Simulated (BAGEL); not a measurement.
**[C2H3BCl2]+ (SMILES [CH2][CH+]B(Cl)Cl) at UHF/3-21G (density fitting with qzvpp-jkfit)**

What is the vertical doublet–quartet gap of [C2H3BCl2]+ at UHF/3-21G (density fitting with qzvpp-jkfit)? 

The calculation is run with BAGEL 1.2.2.

1 further run of the same task is left out (set aside as unsound or not needed). Runs told in other sessions of the task aren't counted.

### Step 1. Starting point

The species is [C2H3BCl2]+ (8 atoms), meant as a doublet with charge +1. As SMILES, `[CH2][CH+]B(Cl)Cl`. The shape is that of a GFN2-xTB optimisation. This is one conformer, not always the lowest.

Bond lengths: C1–C2 1.308 Å, C2–B3 1.630 Å, B3–Cl4 1.691 Å, B3–Cl5 1.674 Å, C1–H6 1.088 Å, C1–H7 1.081 Å, C2–H8 1.087 Å. Angles: C1–C2–B3 126.2°, C2–B3–Cl4 111.9°, C2–B3–Cl5 118.9°, Cl4–B3–Cl5 129.2°, C1–C2–H8 122.9°, B3–C2–H8 110.9°, C2–C1–H6 120.7°, C2–C1–H7 125.8°, H6–C1–H7 113.4°.

### Step 2. A single-point energy at UHF/3-21G (density fitting with qzvpp-jkfit)

The input, hf.json:

```json
{ "bagel": [

{
  "title": "molecule",
  "basis": "3-21g",
  "df_basis": "qzvpp-jkfit",
  "angstrom": true,
  "geometry": [
    { "atom": "C", "xyz": [    0.032910,   -0.814150,    1.031200 ] },
    { "atom": "C", "xyz": [    0.068300,    0.333400,    0.405360 ] },
    { "atom": "B", "xyz": [   -0.059630,    0.556770,   -1.204350 ] },
    { "atom": "Cl", "xyz": [   -1.513670,   -0.055230,   -1.812130 ] },
    { "atom": "Cl", "xyz": [    1.174130,    1.349160,   -2.011460 ] },
    { "atom": "H", "xyz": [    0.262120,   -0.875990,    2.093370 ] },
    { "atom": "H", "xyz": [   -0.175380,   -1.774730,    0.580170 ] },
    { "atom": "H", "xyz": [    0.211220,    1.280770,    0.917840 ] }
  ]
},
{
  "title": "uhf",
  "charge": 1,
  "nopen": 1
},
{
  "title": "print",
  "file": "orbitals.molden",
  "orbitals": true
}

]}
```

Run with:

```
$ BAGEL_NUM_THREADS=1 BAGEL hf.json > hf.out
```

The program printed:

```text
* using 1 threads per process

  ===============================================================
  ===============================================================

  *** Geometry ***

  { "atom" : "C", "xyz" : [      0.062191,     -1.538521,      1.948686 ] },
  { "atom" : "C", "xyz" : [      0.129068,      0.630035,      0.766019 ] },
  { "atom" : "B", "xyz" : [     -0.112684,      1.052143,     -2.275892 ] },
  { "atom" : "Cl", "xyz" : [     -2.860422,     -0.104370,     -3.424429 ] },
  { "atom" : "Cl", "xyz" : [      2.218784,      2.549543,     -3.801109 ] },
  { "atom" : "H", "xyz" : [      0.495335,     -1.655381,      3.955896 ] },
  { "atom" : "H", "xyz" : [     -0.331420,     -3.353754,      1.096362 ] },
  { "atom" : "H", "xyz" : [      0.399148,      2.420305,      1.734466 ] },

  Number of auxiliary basis functions:      535

  Since a DF basis is specified, we compute 2- and 3-index integrals:
    o Being stored without compression. Storage requirement is 0.015 GB

  Number of basis functions:       59
  Number of electrons      :       54

    * METHOD: MOLECULE                             0.22

  *** Open-shell HF ***

  === Nuclear Repulsion ===
   233.9114796543

      * DIIS with orbital gradients will be used.

  === UHF iteration (3-21g) ===
      0      -1015.73762602          0.02840125           0.13
      1      -1015.83367336          0.01477122           0.13
      2      -1015.85458052          0.00798122           0.13
      3      -1015.86393776          0.00282174           0.13
      4      -1015.86959712          0.00232527           0.10
      5      -1015.87444132          0.00202692           0.10
      6      -1015.88252718          0.00132850           0.10
      7      -1015.88419512          0.00078919           0.10
      8      -1015.88512857          0.00062120           0.10
      9      -1015.88525177          0.00019910           0.10
     10      -1015.88531851          0.00011446           0.10
     11      -1015.88533390          0.00006487           0.10
     12      -1015.88533747          0.00003133           0.10
     13      -1015.88533825          0.00001523           0.10
     14      -1015.88533847          0.00000686           0.10
     15      -1015.88533851          0.00000302           0.10
     16      -1015.88533852          0.00000124           0.10
     17      -1015.88533852          0.00000059           0.10
     18      -1015.88533852          0.00000026           0.10
     19      -1015.88533852          0.00000014           0.10
     20      -1015.88533852          0.00000008           0.10
     21      -1015.88533852          0.00000004           0.10
     22      -1015.88533852          0.00000003           0.10
     23      -1015.88533852          0.00000001           0.10
     24      -1015.88533852          0.00000001           0.10
    * SCF iteration converged.

    * S^2 (UHF) is 0.7573

    * Permanent dipole moment:
           (   -0.330260,     1.020162,    -3.173904) a.u.

    * METHOD: UHF                                  2.74

    * METHOD: PRINT                                0.01

  ===============================================================
```

Wall time 3.3 s (1 thread of Arm Neoverse V2, shared host); peak memory 0.1 GiB.

### Step 3. The quartet

The input, calc.json:

```json
{ "bagel" : [

{
  "title" : "molecule",
  "basis" : "3-21g",
  "df_basis" : "qzvpp-jkfit",
  "angstrom" : true,
  "geometry" : [
    { "atom" : "C", "xyz" : [    0.032910,   -0.814150,    1.031200 ] },
    { "atom" : "C", "xyz" : [    0.068300,    0.333400,    0.405360 ] },
    { "atom" : "B", "xyz" : [   -0.059630,    0.556770,   -1.204350 ] },
    { "atom" : "Cl", "xyz" : [   -1.513670,   -0.055230,   -1.812130 ] },
    { "atom" : "Cl", "xyz" : [    1.174130,    1.349160,   -2.011460 ] },
    { "atom" : "H", "xyz" : [    0.262120,   -0.875990,    2.093370 ] },
    { "atom" : "H", "xyz" : [   -0.175380,   -1.774730,    0.580170 ] },
    { "atom" : "H", "xyz" : [    0.211220,    1.280770,    0.917840 ] }
  ]
},
{ "title" : "uhf", "charge" : 1, "nopen" : 3 },
{ "title" : "print", "file" : "orbitals.molden", "orbitals" : true }

]}
```

Run with:

```
$ BAGEL_NUM_THREADS=1 BAGEL calc.json > calc.out
```

The program printed:

```text
* using 1 threads per process

  ===============================================================
  ===============================================================

  *** Geometry ***

  { "atom" : "C", "xyz" : [      0.062191,     -1.538521,      1.948686 ] },
  { "atom" : "C", "xyz" : [      0.129068,      0.630035,      0.766019 ] },
  { "atom" : "B", "xyz" : [     -0.112684,      1.052143,     -2.275892 ] },
  { "atom" : "Cl", "xyz" : [     -2.860422,     -0.104370,     -3.424429 ] },
  { "atom" : "Cl", "xyz" : [      2.218784,      2.549543,     -3.801109 ] },
  { "atom" : "H", "xyz" : [      0.495335,     -1.655381,      3.955896 ] },
  { "atom" : "H", "xyz" : [     -0.331420,     -3.353754,      1.096362 ] },
  { "atom" : "H", "xyz" : [      0.399148,      2.420305,      1.734466 ] },

  Number of auxiliary basis functions:      535

  Since a DF basis is specified, we compute 2- and 3-index integrals:
    o Being stored without compression. Storage requirement is 0.015 GB

  Number of basis functions:       59
  Number of electrons      :       54

    * METHOD: MOLECULE                             0.19

  *** Open-shell HF ***

  === Nuclear Repulsion ===
   233.9114796543

      * DIIS with orbital gradients will be used.

  === UHF iteration (3-21g) ===
      0      -1015.57754483          0.02615024           0.10
      1      -1015.67244214          0.01251214           0.10
      2      -1015.68995170          0.00619518           0.10
      3      -1015.69589379          0.00175316           0.10
      4      -1015.69803188          0.00070474           0.10
      5      -1015.69870369          0.00039943           0.10
      6      -1015.69891283          0.00015835           0.09
      7      -1015.69894824          0.00011558           0.10
      8      -1015.69897494          0.00008252           0.12
      9      -1015.69899019          0.00006165           0.12
     10      -1015.69900082          0.00004697           0.13
     11      -1015.69900779          0.00003002           0.13
     12      -1015.69901099          0.00001711           0.13
     13      -1015.69901163          0.00001053           0.13
     14      -1015.69901184          0.00000729           0.12
     15      -1015.69901193          0.00000462           0.13
     16      -1015.69901197          0.00000247           0.12
     17      -1015.69901198          0.00000180           0.12
     18      -1015.69901199          0.00000084           0.10
     19      -1015.69901199          0.00000046           0.10
     20      -1015.69901199          0.00000023           0.10
     21      -1015.69901199          0.00000011           0.10
     22      -1015.69901199          0.00000006           0.10
     23      -1015.69901199          0.00000004           0.10
     24      -1015.69901199          0.00000003           0.10
     25      -1015.69901199          0.00000002           0.10
     26      -1015.69901199          0.00000001           0.11
    * SCF iteration converged.

    * S^2 (UHF) is 3.7764

    * Permanent dipole moment:
           (   -0.097985,     0.168362,    -1.301119) a.u.

    * METHOD: UHF                                  3.02

    * METHOD: PRINT                                0.01

  ===============================================================
```

Run time: 3.6 s. Hardware: 1 thread of Arm Neoverse V2, shared host; peak memory 0.1 GiB.

### Step 4. What came out

At UHF/3-21G (density fitting with qzvpp-jkfit):

| quantity | value |
| --- | --- |
| doublet: total energy | -1015.88534 Eh |
| doublet: ⟨S²⟩ | 0.757 |
| quartet: total energy | -1015.69901 Eh |
| quartet: ⟨S²⟩ | 3.776 |
| vertical energy of the quartet above the doublet | 5.070 eV |

In words: At this shape the quartet lies 5.07 eV (117 kcal/mol) above the doublet.
